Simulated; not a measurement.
A first try at an atomisation energy of C3H5O, SMILES O[C]1CC1, using the program's Python interface.

Notebook, run cell by cell (the value of a cell's last expression is shown):

```python
from collections import Counter

import dft as az
from ase import Atoms
```

```python
def total_energy(molecule, charge=0, unpaired=0):
    calc = molecule.calculation().correlation("MP2")
    if charge:
        calc = calc.charge(charge)
    if unpaired:
        calc = calc.spin("collinear", total=unpaired)
    return calc.run().report["free_energy_ev"]

atoms = Atoms(["O", "C", "C", "C", "H", "H", "H", "H", "H"], positions=[
    (1.6588, -0.1891, 0.0299),
    (0.4457, -0.1692, -0.6619),
    (-0.6801, -0.6458, 0.2429),
    (-0.5037, 0.833, -0.0238),
    (2.333, -0.4227, -0.6569),
    (-0.376, -0.968, 1.2624),
    (-1.5332, -1.103, -0.3005),
    (-1.2519, 1.2565, -0.7259),
    (-0.0926, 1.4084, 0.8339),
])
geometry = az.Crystal.molecule_from_ase(atoms)
```

```python
# Hund ground states
unpaired = {"O": 2, "C": 2, "H": 1}
counts = Counter(site.symbol for site in geometry.cartesian_sites)
atom_energy = {s: total_energy(az.Crystal.molecule().atom(s, (0, 0, 0)), 0, unpaired[s]) for s in counts}
whole = total_energy(geometry, 0, 1)
for s, e in atom_energy.items():
    print(f"{s:2s} x{counts[s]}  {e:14.5f} eV")
print(f"C3H5O: {whole:.5f} eV")
split = sum(counts[s] * e for s, e in atom_energy.items()) - whole
print(f"atomisation energy (no zero-point term): {96.485332 * split:.1f} kJ/mol, {split / sum(counts.values()):.3f} eV an atom")
```

    Traceback (most recent call last):
      File "<cell 3>", line 4, in <module>
        atom_energy = {s: total_energy(az.Crystal.molecule().atom(s, (0, 0, 0)), 0, unpaired[s]) for s in counts}
                          ~~~~~~~~~~~~^^^^^^^^^^^^^^^^^^^^^^^^^^^^^^^^^^^^^^^^^^^^^^^^^^^^^^^^^^
      File "<cell 2>", line 7, in total_energy
        return calc.run().report["free_energy_ev"]
               ~~~~~~~~^^
      ...
    dft.RefusalError: invalid value for `correlation`: it needs basis.gaussian or hamiltonian.integrals

Why does it end like this?

The fault: no basis is stated. The change:

```diff
--- before
+++ after
@@
 def total_energy(molecule, charge=0, unpaired=0):
-    calc = molecule.calculation().correlation("MP2")
+    calc = molecule.calculation().basis(gaussian="pcseg-2").correlation("MP2")
     if charge:
```

Run as a notebook:

(earlier cells as before)

In [2]:
```python
def total_energy(molecule, charge=0, unpaired=0):
    calc = molecule.calculation().basis(gaussian="pcseg-2").correlation("MP2")
    if charge:
        calc = calc.charge(charge)
    if unpaired:
        calc = calc.spin("collinear", total=unpaired)
    return calc.run().report["free_energy_ev"]

atoms = Atoms(["O", "C", "C", "C", "H", "H", "H", "H", "H"], positions=[
    (1.6588, -0.1891, 0.0299),
    (0.4457, -0.1692, -0.6619),
    (-0.6801, -0.6458, 0.2429),
    (-0.5037, 0.833, -0.0238),
    (2.333, -0.4227, -0.6569),
    (-0.376, -0.968, 1.2624),
    (-1.5332, -1.103, -0.3005),
    (-1.2519, 1.2565, -0.7259),
    (-0.0926, 1.4084, 0.8339),
])
geometry = az.Crystal.molecule_from_ase(atoms)
```

In [3]:
```python
# Hund ground states
unpaired = {"O": 2, "C": 2, "H": 1}
counts = Counter(site.symbol for site in geometry.cartesian_sites)
atom_energy = {s: total_energy(az.Crystal.molecule().atom(s, (0, 0, 0)), 0, unpaired[s]) for s in counts}
whole = total_energy(geometry, 0, 1)
for s, e in atom_energy.items():
    print(f"{s:2s} x{counts[s]}  {e:14.5f} eV")
print(f"C3H5O: {whole:.5f} eV")
split = sum(counts[s] * e for s, e in atom_energy.items()) - whole
print(f"atomisation energy (no zero-point term): {96.485332 * split:.1f} kJ/mol, {split / sum(counts.values()):.3f} eV an atom")
```
```text
O  x1     -2039.46780 eV
C  x3     -1027.32339 eV
H  x5       -13.60238 eV
C3H5O: -5225.14583 eV
atomisation energy (no zero-point term): 3444.1 kJ/mol, 3.966 eV an atom
```

Total energies depend on the basis set; only differences at equal settings carry meaning. The geometry is a force-field or estimated start, not a minimum of this method, and the basis set is short of its limit. All parts are taken at fixed geometry, without zero-point energy. The run takes the species as open-shell (spin multiplicity 2), which needn't be its ground state. Hardware and time: 7.4 s on 1 thread of Arm Neoverse V1, on a shared host, peak memory 0.43 GiB.
